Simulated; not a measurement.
**H4OSSeSi: rigid scan of one bond length**

How does the energy of H4OSSeSi change as one bond is stretched? A script is to give a rigid scan of one bond length; the system is H4OSSeSi.

Program: an electronic-structure code, driven from Python. Level of theory: PBE/def2-SVP. These are calculated values, not measurements.

### 1 The structure

Bond lengths: O1–Si2 1.666 Å, Si2–S3 2.117 Å, Si2–Se4 2.234 Å, O1–H5 1.038 Å, Si2–H6 1.476 Å, S3–H7 1.419 Å, Se4–H8 1.516 Å. Angles: O1–Si2–S3 107.7°, O1–Si2–Se4 110.5°, O1–Si2–H6 110.2°, S3–Si2–Se4 107.8°, S3–Si2–H6 109.7°, Se4–Si2–H6 111.0°, Si2–O1–H5 105.7°, Si2–S3–H7 94.1°, Si2–Se4–H8 91.6°.

h4ossesi.xyz, read by the script:

```xyz
8

O    -0.46830    1.50380   -1.22970
Si   -0.07010    0.39140   -0.05520
S     2.02120    0.07480   -0.15250
Se   -1.07410   -1.56260   -0.45820
H    -1.48610    1.67540   -1.12100
H    -0.43250    0.90760    1.27900
H     2.03320   -0.85390    0.92090
H    -0.43100   -2.19360    0.76090
```

### 2 The script

Contents of scan_h4ossesi.py:

```python
'''Stretching a bond of H4OSSeSi, the rest held rigid.'''

import dft as az
import numpy as np

h4ossesi = az.Crystal.molecule_from_extxyz('h4ossesi.xyz')

symbols = [site.symbol for site in h4ossesi.cartesian_sites]
start = np.array([site.position_ang for site in h4ossesi.cartesian_sites])
axis = (start[0] - start[1]) / np.linalg.norm(start[0] - start[1])
moving = [0, 4]
lengths, energies = [1.466, 1.533, 1.599, 1.666, 1.733, 1.799, 1.866, 1.966], []
for length in lengths:
    xyz = start.copy()
    xyz[moving] += (length - np.linalg.norm(start[0] - start[1])) * axis
    point = az.Crystal.molecule()
    for symbol, xyz in zip(symbols, xyz):
        point = point.atom(symbol, xyz.tolist())
    job = (
        point.calculation()
        .basis(gaussian='def2-SVP')
        .functional('PBE')
    )
    data = job.run(threads=1, pin='off').report
    energies.append(data['free_energy_ev'])
    print(f'r = {length:6.3f} A  E = {energies[-1]:.5f} eV  <S^2> = {abs(data["mean_field"]["state"]["spin_squared"]):.3f}')

# quartic fit about the minimum
fit = np.polynomial.Polynomial.fit(lengths, np.array(energies) - min(energies), 4).convert()
roots = [r.real for r in fit.deriv().roots() if abs(r.imag) < 1e-9 and fit.deriv(2)(r.real) > 0]
r_e = min(roots, key=lambda r: abs(r - lengths[int(np.argmin(energies))]))
print(f'minimum of the fit at {r_e:.4f} A, force constant {fit.deriv(2)(r_e):.2f} eV/A^2')
```

### 3 The run

On the command line:

```bash
> python scan_h4ossesi.py
```

The program printed:

```text
r =  1.466 A  E = -86139.73609 eV  <S^2> = 0.000
r =  1.533 A  E = -86140.32807 eV  <S^2> = 0.000
r =  1.599 A  E = -86140.63820 eV  <S^2> = 0.000
r =  1.666 A  E = -86140.75391 eV  <S^2> = 0.000
r =  1.733 A  E = -86140.72666 eV  <S^2> = 0.000
r =  1.799 A  E = -86140.60152 eV  <S^2> = 0.000
r =  1.866 A  E = -86140.40580 eV  <S^2> = 0.000
r =  1.966 A  E = -86140.03373 eV  <S^2> = 0.000
minimum of the fit at 1.6829 A, force constant 29.14 eV/A^2
```

It took 22 s on 1 thread of Arm Neoverse V2, shared host; peak memory 0.21 GiB.

Lines on the test bed's own set-up are left out of the output.

### 4 Run by run

One row for each of the 8 runs:

```csv
run,distance (Å),energy from run 4 (eV),SCF cycles,CPU time (s)
1,1.47,1.0178,16,2.5
2,1.53,0.4258,16,2.5
3,1.60,0.1157,16,2.5
4,1.67,0.0000,18,2.7
5,1.73,0.0272,18,2.7
6,1.80,0.1524,18,2.7
7,1.87,0.3481,18,2.7
8,1.97,0.7202,20,2.8
```

### 5 What came out

```
                        quantity     value
bond length at the fit's minimum  1.6829 Å
                   runs compared         8
                 range of energy  1.018 eV
      lowest point, distance (Å)      1.67
```

What this shows: The curve has its lowest point inside the range, at 1.67. The ends stand 1.02 and 0.72 eV above it. The distance scanned is the script's pair 1, 0. Caveats:
- The rest of the molecule is held rigid at a force-field or estimated start geometry, and the basis set is modest; single-reference methods fail as a bond breaks.
- The orbitals are restricted, so S² is zero by construction.
